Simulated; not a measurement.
# MgTlF3: what a guessed cell relaxes into

Where does this trial cell of MgTlF3 go when cell and atoms are let free?

Computed with an electronic-structure code (DFT PBE+D3(BJ), scalar-relativistic, plane waves, PAW, unless a step's input says otherwise).

**1. The system as given**

Symmetry: P3m1, No. 156, trigonal system. The conventional cell has a = 3.912 Å, b = 3.912 Å, c = 9.133 Å, α = 90.00°, β = 90.00°, γ = 120.00°. Around Mg (site symmetry 3m) lie 6 F at 2.54 Å. Tl (site symmetry 3m) has 6 F at 3.03 Å in its first shell of neighbours. F (site symmetry 3m) has 3 Tl at 3.03 Å in its first shell of neighbours. F (site symmetry 3m) is surrounded by 3 Mg at 2.54 Å and 3 Tl at 3.03 Å. F (site symmetry 3m) is surrounded by 3 Mg at 2.54 Å.

Structure file:

```xyz
5
Lattice="3.9122 0.0000 0.0000 -1.9561 3.3881 0.0000 0.0000 0.0000 9.1326" Properties=species:S:1:pos:R:3 pbc="T T T"
Mg    0.0000    0.0000    5.2067
Tl    1.9561    1.1294    2.0246
F     0.0000    0.0000    0.0000
F     0.0000    2.2587    4.0492
F     1.9561    1.1294    6.3642
```

The cell is invented: close-packed anion layers stacked ABC|A, with sites between them filled layer by layer (P3m1, No. 156). Its size is a rough estimate.

**2. A first look at the guess**

The input, input.yaml:

```yaml
crystal:
  lattice:
    - [3.91224128, 0.0, 0.0]
    - [-1.95612064, 3.38810033, 0.0]
    - [0.0, 0.0, 9.1325914]
  atoms:
    - { symbol: Mg, position: [0.0, 0.0, 0.57011912] }
    - { symbol: Tl, position: [0.66666667, 0.33333333, 0.22168712] }
    - { symbol: F, position: [0.0, 0.0, 0.0] }
    - { symbol: F, position: [0.33333333, 0.66666667, 0.44337425] }
    - { symbol: F, position: [0.66666667, 0.33333333, 0.696864] }
basis:
  ecutwfc: 420
kpoints:
  mp_grid: { grid: [6, 6, 2] }
hamiltonian:
  xc: pbe
  dispersion: d3bj
scf:
  occupations: { method: gaussian, width: 0.1 }
  lower_state_search: "off"
output:
  forces: true
  stress: true
  eigenvalues: true
```

Command:

```sh
> dft run input.yaml --threads 1 --pin off --max-ram 2560MiB --backend cpu --events-out ev --progress --plain --runs-dir out
```

The program printed, shortened:

```text
[...]
SCF converged after 9 iterations
Free energy (F): -15794.713324 eV
[...]
E sigma→0 (E₀):  -15794.713324 eV
Fermi energy:    1.711781 eV
[...]
--- Forces (eV/Å), atoms counted from 1 ---
  atom   1  Mg     0.00000000     0.00000000     1.79121634
  atom   2  Tl    -0.00000000    -0.00000000    -2.43402686
  atom   3  F      0.00000000    -0.00000000     1.88059223
  atom   4  F      0.00000000     0.00000000     1.25826572
  atom   5  F     -0.00000000    -0.00000000    -2.49600283
[...]
--- Stress (GPa, compression-positive) ---
       -9.387870       0.000000      -0.000000
       -0.000000      -9.387870       0.000000
       -0.000000       0.000000     -11.031916
  P = ⅓ Tr σ = -9.9359 GPa (-99.359 kbar)
--- Band table (eV; the first three rows and the last of 14) ---
  k-point 0: bands = ["-76.1541", "-42.9308", "-42.8902", "-42.8902", "-21.7557", "-19.9722", "-17.3864", "-9.1274", "-9.1274", "-9.0621", "-8.9412", "-8.9412", "-4.6861", "-3.3020", "-3.3020", "-3.0159", "-1.4833", "-1.4833", "-1.4482", "0.7797", "1.3379", "1.3379", "2.3623", "4.8022", [...]
[...]
```

It took 7.8 s on 1 thread of Arm Neoverse N1, shared host; peak memory 0.32 GiB.

From the probe: pressure -9.9 GPa, largest force 2.50 eV/Å, gap on this mesh 0.73 eV. A cheap, loose relaxation comes first.

(Part 1 of 4 ends here.)
